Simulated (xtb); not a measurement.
**C2H6PSi− (SMILES C=C[P-][SiH3]): GFN1-xTB**

What is the vertical singlet–triplet gap of C2H6PSi− at GFN1-xTB? 

Program for the calculation: xtb 6.7.1.

5 further runs of the same task are left out: 1 for a known fault of the program, 4 set aside as unsound or not needed.

## (1) The structure to begin with

C2H6PSi−: 10 atoms, total charge -1, spin state singlet. SMILES: `C=C[P-][SiH3]`. The coordinates come from a GFN2-xTB relaxation. This is one conformer, not always the lowest.

Bond lengths: C1–C2 1.338 Å, C2–P3 1.766 Å, P3–Si4 2.163 Å, C1–H5 1.083 Å, C1–H6 1.077 Å, C2–H7 1.090 Å, Si4–H8 1.481 Å, Si4–H9 1.472 Å, Si4–H10 1.481 Å. Some angles: C1–C2–P3 131.3°, C2–P3–Si4 102.6°, C1–C2–H7 117.8°, P3–C2–H7 110.9°, C2–C1–H5 121.0°, C2–C1–H6 122.5°, P3–Si4–H8 117.8°, P3–Si4–H9 107.8°, P3–Si4–H10 118.1°, H5–C1–H6 116.5°.

## (2) Energy and forces at GFN1-xTB

File struc.tmol:

```
$coord
     -1.256478900264      1.166641320299     -2.622788682891  c
      1.105924419915      1.755801234174     -1.941504620441  c
      2.919589068024      0.859239571606      0.713069255866  p
      0.375299608351     -1.619551980588      2.735718716098  si
     -2.071083140806      1.903540022597     -4.350149538889  h
     -2.444417433987     -0.052969023273     -1.507018789867  h
      2.178249509334      3.005817271091     -3.177272122378  h
     -0.495070450129     -3.939587641052      1.436399724589  h
      1.703739279440     -2.538015568940      5.000687757291  h
     -2.015733062616     -0.540915205913      3.712858300620  h
$end
```

On the command line:

```console
xtb --gfn1 -c -1 --grad -- struc.tmol > run.log
```

Log:

```text
* xtb version 6.7.1
[...]
[WARNING] Please study the warnings concerning your input carefully
-1- prog_main_parseArguments: The use of '--gfn1' is discouraged, please use '--gfn 1' next time
########################################################################
[...]
          :  # basis functions                  40          :
[...]
          :  # electrons                        24          :
[...]
          :  Hamiltonian                  GFN1-xTB          :
[...]
          :  net charge                         -1          :
          :  unpaired electrons                  0          :
[...]
   *** convergence criteria satisfied after 13 iterations ***
[...]
         ::                     SUMMARY                     ::
         :::::::::::::::::::::::::::::::::::::::::::::::::::::
         :: total energy             -12.133319572198 Eh    ::
         :: gradient norm              0.036246453031 Eh/a0 ::
         :: HOMO-LUMO gap              2.842691931686 eV    ::
         ::.................................................::
         :: SCC energy               -12.281868074018 Eh    ::
         :: -> electrostatic           0.085221580122 Eh    ::
         :: repulsion energy           0.152449738152 Eh    ::
         :: dispersion energy         -0.003901236332 Eh    ::
         :: halogen bond corr.         0.000000000000 Eh    ::
         :: add. restraining           0.000000000000 Eh    ::
         :: total charge              -1.000000000000 e     ::
         :::::::::::::::::::::::::::::::::::::::::::::::::::::
[...]
        12        2.0000           -0.1557516              -4.2382 (HOMO)
        13                         -0.0512846              -1.3955 (LUMO)
[...]
     #   Z sym  total        # sym  WBO       # sym  WBO       # sym  WBO
 ---------------------------------------------------------------------------
     1   6      3.955 --     2      1.762     5      0.978     6      0.961
                             3      0.155
     2   6      3.989 --     1      1.762     3      1.136     7      0.977
                             4      0.104
     3  15      3.062 --     4      1.693     2      1.136     1      0.155
     4  14      4.795 --     3      1.693     9      0.965     8      0.951
                            10      0.951     2      0.104
     5   1      1.012 --     1      0.978
     6   1      1.010 --     1      0.961
     7   1      1.021 --     2      0.977
     8   1      0.993 --     4      0.951
     9   1      0.993 --     4      0.965
    10   1      0.993 --     4      0.951
[...]
          | TOTAL ENERGY              -12.133319572198 Eh   |
          | GRADIENT NORM               0.036246453031 Eh/α |
          | HOMO-LUMO GAP               2.842691931686 eV   |
           -------------------------------------------------
[...]
```

Standard error:

```text
normal termination of xtb
```

It took 0.035 s on 1 thread of Arm Neoverse N1, shared host.

## (3) The triplet

File in.coord:

```
$coord angs
    -0.6649000     0.6173600    -1.3879200  C
     0.5852300     0.9291300    -1.0274000  C
     1.5449800     0.4546900     0.3773400  P
     0.1986000    -0.8570300     1.4476800  Si
    -1.0959700     1.0073100    -2.3020000  H
    -1.2935300    -0.0280300    -0.7974800  H
     1.1526800     1.5906100    -1.6813400  H
    -0.2619800    -2.0847400     0.7601100  H
     0.9015800    -1.3430600     2.6462500  H
    -1.0666800    -0.2862400     1.9647600  H
$end
```

On the command line:

```console
xtb in.coord -c -1 -u 2 --gfn 1 --grad --json --parallel 1 > xtb.out 2> xtb.err
```

Log:

```text
* xtb version 6.7.1
[...]
          :  # basis functions                  40          :
[...]
          :  # electrons                        24          :
[...]
          :  Hamiltonian                  GFN1-xTB          :
[...]
          :  net charge                         -1          :
          :  unpaired electrons                  2          :
[...]
   *** convergence criteria satisfied after 16 iterations ***
[...]
         ::                     SUMMARY                     ::
         :::::::::::::::::::::::::::::::::::::::::::::::::::::
         :: total energy             -12.014793903105 Eh    ::
         :: gradient norm              0.172259194211 Eh/a0 ::
         :: HOMO-LUMO gap              0.436824253412 eV    ::
         ::.................................................::
         :: SCC energy               -12.163342404929 Eh    ::
         :: -> electrostatic           0.091725456404 Eh    ::
         :: repulsion energy           0.152449738156 Eh    ::
         :: dispersion energy         -0.003901236332 Eh    ::
         :: halogen bond corr.         0.000000000000 Eh    ::
         :: add. restraining           0.000000000000 Eh    ::
         :: total charge              -1.000000000000 e     ::
         :::::::::::::::::::::::::::::::::::::::::::::::::::::
[...]
        13        0.9998           -0.0303306              -0.8253 (HOMO)
        14        0.0002           -0.0142776              -0.3885 (LUMO)
[...]
     #   Z sym  total        # sym  WBO       # sym  WBO       # sym  WBO
 ---------------------------------------------------------------------------
     1   6      3.505 --     2      1.321     5      0.977     6      0.955
                             3      0.170
     2   6      3.762 --     1      1.321     3      1.296     7      0.964
                             4      0.166
     3  15      3.115 --     4      1.554     2      1.296     1      0.170
     4  14      4.679 --     3      1.554     9      0.956     8      0.942
                            10      0.942     2      0.166
     5   1      1.011 --     1      0.977
     6   1      1.007 --     1      0.955
     7   1      1.016 --     2      0.964
     8   1      0.992 --     4      0.942
     9   1      0.989 --     4      0.956
    10   1      0.991 --     4      0.942
[...]
          | TOTAL ENERGY              -12.014793903105 Eh   |
          | GRADIENT NORM               0.172259194211 Eh/α |
          | HOMO-LUMO GAP               0.436824253412 eV   |
           -------------------------------------------------
[...]
```

Standard error:

```text
normal termination of xtb
```

Run time: 0.042 s. Hardware: 1 thread of Arm Neoverse N1, shared host.

## (4) Results

At GFN1-xTB:

| quantity | value |
| --- | --- |
| singlet: total energy | -12.13332 Eh |
| singlet: HOMO energy | -4.24 eV |
| singlet: LUMO energy | -1.40 eV |
| singlet: HOMO–LUMO gap | 2.84 eV |
| singlet: dispersion energy | -10.24 kJ/mol |
| singlet: largest force on an atom | 1.158 eV/Å |
| triplet: total energy | -12.01479 Eh |
| triplet: HOMO energy (partly filled) | -0.83 eV |
| triplet: LUMO energy | -0.39 eV |
| triplet: dispersion energy | -10.24 kJ/mol |
| triplet: largest force on an atom | 6.497 eV/Å |
| vertical energy of the triplet above the singlet | 3.225 eV |

**Reading.** The method runs without spin polarisation, so open shells lack the exchange term that lowers high spin: such gaps come out too high and can have the wrong sign. The largest force (singlet) is 1.16 eV/Å: the shape isn't a stationary point for this species at this level. At this shape the triplet lies 3.23 eV (74 kcal/mol) above the singlet. Mulliken charges (triplet) run from -0.22 on Si4 to -0.00 on H6.
